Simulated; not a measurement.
**Sc3IrC4: a short molecular-dynamics run**

A trajectory of Sc3IrC4, a randomly packed cell with 16 atoms that was not relaxed first: 30 steps of 2 fs under a Langevin thermostat and barostat at 1200 K and 10 GPa.

Method: DFT LDA, plane waves, PAW, scalar-relativistic, no spin polarisation.

## Step 1: Starting point

The cell holds 16 atoms (C8Ir2Sc6): a = 6.592 Å, b = 6.669 Å, c = 5.314 Å, α = 87.70°, β = 86.73°, γ = 115.40°.

Coordinates:

```cif
data_structure
_symmetry_space_group_name_H-M 'P 1'
_symmetry_Int_Tables_number 1
_cell_length_a 6.5923
_cell_length_b 6.6686
_cell_length_c 5.3145
_cell_angle_alpha 87.696
_cell_angle_beta 86.726
_cell_angle_gamma 115.403
_cell_volume 210.16
loop_
_atom_site_label
_atom_site_type_symbol
_atom_site_fract_x
_atom_site_fract_y
_atom_site_fract_z
_atom_site_occupancy
C1 C 0.11536 0.78493 0.03563 1
C2 C 0.63278 0.25232 0.03370 1
C3 C 0.78882 0.24313 0.76257 1
C4 C 0.61700 0.22395 0.50581 1
C5 C 0.16212 0.80172 0.34780 1
C6 C 0.55861 0.68339 0.55602 1
C7 C 0.33748 0.71977 0.12142 1
C8 C 0.35381 0.04997 0.05519 1
Sc1 Sc 0.40166 0.33755 0.76365 1
Sc2 Sc 0.62726 0.60836 0.15559 1
Sc3 Sc 0.12502 0.44350 0.43181 1
Sc4 Sc 0.97847 0.04395 0.01960 1
Sc5 Sc 0.37022 0.87926 0.69222 1
Sc6 Sc 0.88971 0.69587 0.67934 1
Ir1 Ir 0.07713 0.47146 0.93349 1
Ir2 Ir 0.79533 0.02336 0.48660 1
```

## Step 2: Dynamics

Input file input.yaml:

```yaml
crystal:
  lattice:
    - [6.278604, -1.943584, -0.510181]
    - [-0.979569, 6.592988, -0.207106]
    - [0.901213, 0.513717, 5.212275]
  atoms:
    - { symbol: C, position: [0.115362, 0.784928, 0.035634] }
    - { symbol: C, position: [0.632779, 0.252323, 0.033696] }
    - { symbol: C, position: [0.788822, 0.243134, 0.762573] }
    - { symbol: C, position: [0.616996, 0.223955, 0.505807] }
    - { symbol: C, position: [0.162115, 0.801717, 0.347801] }
    - { symbol: C, position: [0.558607, 0.683385, 0.556018] }
    - { symbol: C, position: [0.337476, 0.719768, 0.121416] }
    - { symbol: C, position: [0.353813, 0.049968, 0.055189] }
    - { symbol: Sc, position: [0.401663, 0.337549, 0.763655] }
    - { symbol: Sc, position: [0.627262, 0.608357, 0.155592] }
    - { symbol: Sc, position: [0.125022, 0.443504, 0.431813] }
    - { symbol: Sc, position: [0.978472, 0.043947, 0.019603] }
    - { symbol: Sc, position: [0.370223, 0.879255, 0.692225] }
    - { symbol: Sc, position: [0.889709, 0.695869, 0.679345] }
    - { symbol: Ir, position: [0.07713, 0.471464, 0.93349] }
    - { symbol: Ir, position: [0.79533, 0.023363, 0.486598] }
kpoints:
  mp_grid: { grid: [3, 3, 3] }
magnetization:
  spin_polarized: false
scf:
  occupations: { method: fermi_dirac, width: 0.05 }
hamiltonian:
  pseudopotentials: { kind: paw }
  xc: lda
basis:
  ecutwfc: 420
md:
  timestep: 2.0
  n_steps: 30
  ensemble: npt_langevin
  temperature: 1200.0
  initial_velocities: maxwell_boltzmann
  seed: 951580
  pressure: 10.0
```

Started as:

```
> dft run input.yaml --threads 2 --pin off --max-ram 2560MiB --backend cpu --events-out ev --progress --plain --runs-dir out
```

Standard output (excerpt; [...] marks lines left out):

```text
Warning: md: disabling space-group detection — thermal motion breaks the input geometry's symmetry, so no spatial operation reduces the k-mesh or symmetrises the density; time reversal is kept, so that k and −k are solved as one point where they differ and the mesh holds both, and exact [...]
Warning: RAYON_NUM_THREADS=2 ignored (pool sized by the plan → 2); use --threads N
[...]
Pseudopotentials: kind: paw
Pseudopotential: C, paw, valence charge 4, recommended cutoff 420 eV (normal), C.paw
Pseudopotential: Sc, paw, valence charge 11, recommended cutoff 420 eV (normal), Sc.paw
Pseudopotential: Ir, paw, valence charge 17, recommended cutoff 420 eV (normal), Ir.paw
Functional definition: SPW92
[...]
Crystal: 16 atoms, lattice volume = 210.156 Å³
Basis set: ecut = 420 eV (smoothed over ±3.0 %; plane waves to 437.0 eV, density to 1747.9 eV), 4339 PW (Γ)
Bands: 82, of which v1, the nominal top of the filled ones, is band 66 counted from 1 (65 counted from 0)
Symmetry: 1 space group operations
k-points: 14 of 27 (time reversal used)
[...]
SCF iter   1: F=—  HF=-37793.904914 eV  |F-HF|=—  |Δ(HF+E_count)|=         —  Δρ=1.12e-2  dr2=3.54e-1  ethr=1.77e-3  ⟨swp⟩=5.5  Hψ=4108  notcnv=0  defer=9
[...]
md step     0: t =     0.00 fs  T =  1125.0 K  F+E_penalty+E_count = -37793.84078888 eV  E_kin = 2.326680 eV  conserved = -37778.95020139 eV  P_inst = -8.8386 GPa  V = 210.1562 Å³  selection 1  (9 SCF iters)
[...]
md step     1: t =     2.00 fs  T =  1126.6 K  F+E_penalty+E_count = -37793.93645093 eV  E_kin = 2.329959 eV  conserved = -37778.94986476 eV  P_inst = -8.5463 GPa  V = 210.0489 Å³  selection 1  (8 SCF iters)
[...]
SCF iter   8: F=-37794.202841 eV  HF=-37794.202841 eV  |F-HF|=4.84e-9  |Δ(HF+E_count)|=   1.63e-8  Δρ=1.35e-6  dr2=8.01e-9  ethr=1.21e-11  ⟨swp⟩=4.0  Hψ=3512  notcnv=0
[...]
```

## Step 3: More of the same log

The log, continued (excerpt; [...] marks lines left out):

```text
md step     2: t =     4.00 fs  T =  1178.0 K  F+E_penalty+E_count = -37794.20284120 eV  E_kin = 2.436328 eV  conserved = -37778.95053440 eV  P_inst = -7.9745 GPa  V = 209.7713 Å³  selection 1  (8 SCF iters)
[...]
md step     9: t =    18.00 fs  T =  2150.4 K  F+E_penalty+E_count = -37796.83545805 eV  E_kin = 4.447271 eV  conserved = -37778.97920304 eV  P_inst = 11.0127 GPa  V = 205.5950 Å³  selection 1  (7 SCF iters)
[...]
md step    16: t =    32.00 fs  T =  2176.1 K  F+E_penalty+E_count = -37796.92709798 eV  E_kin = 4.500496 eV  conserved = -37778.93084590 eV  P_inst = 8.3575 GPa  V = 200.4291 Å³  selection 1  (7 SCF iters)
[...]
md step    23: t =    46.00 fs  T =  1962.8 K  F+E_penalty+E_count = -37797.00386068 eV  E_kin = 4.059310 eV  conserved = -37778.94405493 eV  P_inst = 14.9196 GPa  V = 195.4992 Å³  selection 1  (7 SCF iters)
[...]
  atom   5  C      1.55026382    -0.16969654    -4.30947981
  atom   6  C      1.48618033     1.33923064    -0.64162326
  atom   7  C     -2.72124171     0.05432637     0.66199267
  atom   8  C      1.26283846    -1.71897115    -3.87824650
[...]
--- Stress (GPa, compression-positive) ---
        4.570455      -1.535156      -1.372142
       -1.535156      17.808418      -6.360916
       -1.372142      -6.360916       3.249005
  P = ⅓ Tr σ = 8.5426 GPa (85.426 kbar)
--- MD trajectory: 30 steps, t = 0.0 → 60.0 fs ---
  final state: T = 2489.1 K   F+E_penalty+E_count = -37798.99218295 eV   E_kin = 5.147951 eV
  conserved energy: peak-to-peak 8.340e-2 eV (5.212e-3 eV/atom) at the most on one of 2 selections of grids, which stood over 58.0 fs
  cell: V = 192.0500 Å³ at the end; means of 31 rows, the approach among them: V = 201.2008 Å³, P_inst = 7.0429 GPa
  mean static stress (GPa): xx 3.1914  yy 9.2167  zz 1.5828  yz -1.1030  xz -2.7933  xy 1.7962
  the result is of one more SCF, on plane waves selected at the last cell: its energy does not rank with the rows'
```

Wall time 8.3 min (2 threads of an Arm CPU, shared host); peak memory 0.72 GiB.

## Step 4: The trajectory

One step in 3; energies are changes from step 0; msd is the mean square displacement from the start, the centre of mass held:

| time (fs) | T (K) | potential energy change (meV/atom) | conserved energy change (meV/atom) | volume (Å³/atom) | pressure (GPa) | msd C (Å²) | msd Sc (Å²) | msd Ir (Å²) |
| --- | --- | --- | --- | --- | --- | --- | --- | --- |
| 0.0 | 1125 | 0.0 | 0.00 | 13.13 | -8.8 | 0.000 | 0.000 | 0.000 |
| 6.0 | 1300 | -50.7 | -0.13 | 13.09 | -7.1 | 0.009 | 0.002 | 0.000 |
| 12.0 | 2045 | -162.7 | -1.78 | 12.98 | -0.7 | 0.050 | 0.006 | 0.002 |
| 18.0 | 2150 | -187.2 | -1.81 | 12.85 | 11.0 | 0.137 | 0.011 | 0.004 |
| 24.0 | 2882 | -258.5 | -3.76 | 12.69 | 10.8 | 0.230 | 0.019 | 0.007 |
| 30.0 | 2393 | -211.3 | 0.44 | 12.57 | 8.3 | 0.356 | 0.030 | 0.012 |
| 36.0 | 2181 | -207.0 | -0.50 | 12.44 | 8.3 | 0.488 | 0.043 | 0.018 |
| 42.0 | 2065 | -208.5 | -0.32 | 12.30 | 11.8 | 0.595 | 0.059 | 0.023 |
| 48.0 | 2102 | -205.8 | 0.97 | 12.18 | 15.5 | 0.676 | 0.073 | 0.026 |
| 54.0 | 2952 | -309.8 | -1.78 | 12.08 | 13.0 | 0.748 | 0.088 | 0.025 |
| 60.0 | 2489 | -322.0 | -0.08 | 12.00 | 11.4 | 0.820 | 0.106 | 0.023 |

time (fs), T (K) and a bar:
```
      0.0       1125 
      2.0       1127 
      6.0       1300 ###
      8.0       1596 ########
     10.0       1809 ###########
     14.0       2174 #################
     16.0       2290 ###################
     18.0       2150 #################
     20.0       2129 ################
     24.0       2882 #############################
     26.0       2889 #############################
     28.0       2727 ##########################
     32.0       2176 #################
     34.0       2067 ###############
     36.0       2181 #################
     40.0       2106 ################
     42.0       2065 ###############
     44.0       1954 ##############
     46.0       1963 ##############
     50.0       2227 ##################
     52.0       2665 #########################
     54.0       2952 ##############################
     58.0       2729 ##########################
     60.0       2489 ######################
```

Bonds that form or break, judged by distance (formed within 1.15 times the sum of covalent radii and held on average over 12 fs, broken when stretched by half; pairs already stretched at the start don't count as bonds):

```
time (fs)   bond   event
     56.0  C1–C7  breaks
```

Pair distribution over the second half of the run:

| r (Å) | g C–C | g C–Sc |
| --- | --- | --- |
| 0.68 | 0.00 | 0.00 |
| 0.84 | 0.00 | 0.00 |
| 1.00 | 0.00 | 0.00 |
| 1.16 | 0.21 | 0.00 |
| 1.32 | 2.93 | 0.00 |
| 1.48 | 2.65 | 0.00 |
| 1.64 | 1.25 | 0.00 |
| 1.80 | 0.72 | 0.07 |
| 1.96 | 0.73 | 0.94 |
| 2.12 | 0.10 | 1.92 |
| 2.28 | 0.24 | 3.07 |
| 2.44 | 0.78 | 1.51 |

Main peaks of g(r), and, where a minimum follows, the mean number of second-named atoms round a first-named one up to the next minimum:

```csv
pair,peak (Å),height,minimum (Å),neighbours
C–C,1.40,3.1,2.12,1.4
```

## Step 5: Frames from the trajectory

Positions (Å) and forces (eV/Å):

```xyz
16
Lattice="6.261 -1.938 -0.509 -0.977 6.574 -0.207 0.899 0.512 5.198" Properties=species:S:1:pos:R:3:forces:R:3 pbc="T T T" time_fs=10.0 T=1809 dE=-2.0540
C     0.054    4.929   -0.026    0.199   -0.007    1.111
C     3.673    0.376   -0.241   -2.829   -1.208   -0.779
C     5.412    0.549    3.455   -2.944    1.244    1.069
C     4.172    0.555    2.383    2.972    0.229    0.965
C     0.673    5.084    1.340    0.068    0.242   -1.415
C     3.413    3.724    2.495    0.169   -0.846    0.071
C     1.416    4.125    0.328   -0.434    0.751    0.093
C     2.163    0.002    0.180    2.859    1.031   -0.040
Sc    2.842    1.772    3.662    0.650    0.864   -1.790
Sc    3.461    2.890    0.337   -1.264   -0.291    2.232
Sc    0.694    2.887    2.130   -0.144    0.349   -0.385
Sc    6.051   -1.546   -0.325    0.638    0.368    0.123
Sc    2.131    5.411    3.237    0.875   -0.287   -0.095
Sc    5.456    3.172    2.961    0.254   -0.725   -1.280
Ir    0.853    3.393    4.710   -0.333   -0.569   -0.883
Ir    5.411   -1.113    2.113   -0.736   -1.147    1.003
16
Lattice="6.225 -1.927 -0.506 -0.971 6.536 -0.205 0.893 0.509 5.167" Properties=species:S:1:pos:R:3:forces:R:3 pbc="T T T" time_fs=20.0 T=2129 dE=-2.9150
C     0.039    4.843   -0.019   -3.051    0.874   -1.075
C     3.392    0.181   -0.286    6.255   -1.122   -2.809
C     5.237    0.713    3.493    3.755    1.144    8.381
C     4.390    0.607    2.566   -3.923   -0.059   -6.738
C     0.785    5.068    1.134   -0.526    1.002    3.901
C     3.518    3.706    2.527   -1.760   -0.682   -0.103
C     1.293    4.060    0.297    3.269   -0.127   -0.738
C     2.301    0.391    0.225   -4.421    0.702    3.949
Sc    2.814    1.719    3.599   -0.557    2.025   -3.069
Sc    3.410    2.872    0.370   -1.302    0.015    1.826
Sc    0.661    2.848    2.142    0.024    0.849   -0.649
Sc    6.003   -1.476   -0.279    0.963   -0.890   -0.144
Sc    2.162    5.352    3.247    0.870   -0.144   -0.631
Sc    5.382    3.121    2.926    2.494   -0.304   -0.853
Ir    0.834    3.344    4.676   -1.561   -1.211   -1.543
Ir    5.404   -1.080    2.101   -0.527   -2.072    0.294
16
Lattice="6.187 -1.915 -0.503 -0.965 6.497 -0.204 0.888 0.506 5.136" Properties=species:S:1:pos:R:3:forces:R:3 pbc="T T T" time_fs=30.0 T=2393 dE=-3.3800
C    -0.202    4.833   -0.101    1.157    0.859    2.340
C     3.335   -0.030   -0.399   -4.996    1.725    5.471
C     5.165    0.870    3.952    1.630   -0.257   -4.410
C     4.483    0.699    2.446    1.361    0.320    0.380
C     0.835    5.126    1.193   -1.819   -2.352   -2.382
C     3.537    3.673    2.600   -2.350    0.034   -0.417
C     1.349    4.005    0.240   -0.314    3.138    1.997
C     2.371    0.793    0.413    0.941   -2.286   -0.479
Sc    2.796    1.708    3.473    0.420    0.235   -1.682
Sc    3.332    2.827    0.434   -0.361   -0.192    1.137
Sc    0.625    2.787    2.149    0.013    1.380   -1.083
Sc    5.970   -1.422   -0.238    0.859   -2.341   -0.038
Sc    2.200    5.276    3.236    0.400    0.517   -0.669
Sc    5.341    3.078    2.863    3.799   -0.837   -0.898
Ir    0.815    3.283    4.631    0.782    1.678   -0.029
Ir    5.403   -1.057    2.092   -1.521   -1.620    0.762
16
Lattice="6.150 -1.904 -0.500 -0.960 6.458 -0.203 0.883 0.503 5.106" Properties=species:S:1:pos:R:3:forces:R:3 pbc="T T T" time_fs=40.0 T=2106 dE=-3.4081
C    -0.335    4.881   -0.004    0.874   -0.013    1.100
C     3.066   -0.021   -0.236    0.849    3.782    0.394
C     5.138    0.987    4.176   -3.561   -2.054   -1.441
C     4.629    0.834    2.329    0.260   -0.285    0.993
C     0.703    5.067    1.118   -2.358   -0.375    0.676
C     3.418    3.617    2.651    0.370   -0.369   -0.459
C     1.367    4.124    0.358    0.510   -0.158   -0.654
C     2.474    1.030    0.595   -1.570   -4.039    0.002
Sc    2.793    1.726    3.345    1.003   -1.255   -0.594
Sc    3.256    2.803    0.527    1.006    2.118   -0.542
Sc    0.580    2.776    2.123    1.105    1.613   -1.707
Sc    5.956   -1.395   -0.178    0.548   -2.956   -0.277
Sc    2.239    5.212    3.215   -0.544    1.623    0.083
Sc    5.380    3.031    2.798    1.392    0.229   -0.463
Ir    0.805    3.211    4.598    2.520    3.766    0.823
Ir    5.398   -1.051    2.072   -2.405   -1.627    2.067
16
Lattice="6.116 -1.893 -0.497 -0.954 6.423 -0.202 0.878 0.500 5.078" Properties=species:S:1:pos:R:3:forces:R:3 pbc="T T T" time_fs=50.0 T=2227 dE=-3.7154
C    -0.486    4.909    0.189   -3.620   -1.825   -2.979
C     2.822    0.230   -0.083    3.908   -0.828   -4.099
C     4.936    1.011    4.200   -1.560   -0.622   -2.153
C     4.774    0.920    2.306   -1.441   -1.089    2.532
C     0.435    5.011    1.106    2.949   -0.457    3.692
C     3.285    3.555    2.645    1.992    0.092   -0.532
C     1.446    4.239    0.440    0.541   -0.859   -0.996
C     2.439    1.032    0.813   -3.994    0.092    4.899
Sc    2.784    1.703    3.240    0.455   -1.603   -0.138
Sc    3.176    2.826    0.590    1.023    2.484   -2.005
Sc    0.571    2.821    2.028    2.690    1.234   -1.666
Sc    5.965   -1.424   -0.147    0.258   -1.261   -0.979
Sc    2.261    5.186    3.210   -0.540    1.349    0.931
Sc    5.428    3.003    2.737   -0.805    1.251    0.786
Ir    0.806    3.170    4.579    0.438    3.259    0.080
Ir    5.365   -1.047    2.046   -2.294   -1.216    2.628
16
Lattice="6.093 -1.886 -0.495 -0.951 6.398 -0.201 0.875 0.499 5.058" Properties=species:S:1:pos:R:3:forces:R:3 pbc="T T T" time_fs=60.0 T=2489 dE=-5.1514
C    -0.804    4.837    0.250    1.890   -1.990    1.294
C     2.852    0.518   -0.061   -2.184    0.764    3.354
C     4.658    0.970    4.054    1.832   -0.041   -1.453
C     4.800    0.940    2.481   -0.025   -1.897    2.606
C     0.268    4.911    1.268    1.550   -0.170   -4.310
C     3.360    3.528    2.646    1.486    1.339   -0.642
C     1.544    4.267    0.411   -2.721    0.054    0.662
C     2.210    0.971    1.217    1.263   -1.719   -3.878
Sc    2.786    1.658    3.113   -1.272   -0.066    1.375
Sc    3.132    2.872    0.621    0.344    0.489   -2.220
Sc    0.619    2.907    1.894    1.484   -0.745    0.135
Sc    6.005   -1.461   -0.175    0.684   -0.074   -0.445
Sc    2.280    5.195    3.247   -0.311    0.336    0.783
Sc    5.460    3.017    2.724   -1.793    1.551    1.387
Ir    0.806    3.172    4.572   -0.629    2.713   -1.153
Ir    5.326   -1.048    2.028   -1.596   -0.544    2.504
```

## Step 6: What came out

| quantity | value |
| --- | --- |
| length | 30 steps of 2 fs |
| temperature, first and last step | 1125 and 2489 K |
| temperature, second half | mean 2315 K, from 1954 to 2952 K |
| potential energy, second half | -239 meV/atom from the start |
| largest change of the conserved energy | 3.76 meV/atom |
| volume, first and last step | 13.13 and 12.00 Å³/atom |
| mean square displacement, second half | C 0.618, Sc 0.066, Ir 0.022 Å² |
| bonds among non-metal atoms formed or broken | 1 |

In words: Against a set 1200 K the second half averages 2315 K with a spread of 314 K (in equilibrium 16 atoms would scatter by about 245 K, over a far longer run). The conserved energy strays from its start by at most 3.76 meV/atom, 1.3 % of the mean kinetic energy, so a step of 2 fs is short enough over this time. The bonding pattern changes, first at 56.0 fs: C1–C7 breaks. Over the second half C atoms stand 0.8 Å (root mean square) from where they began, and the farthest move is 1.7 Å. The volume changes by -8.6 % from first to last step, and is still moving at the end, so it is no equilibrium value. 60 fs on 16 atoms is far too short and small for converged averages.
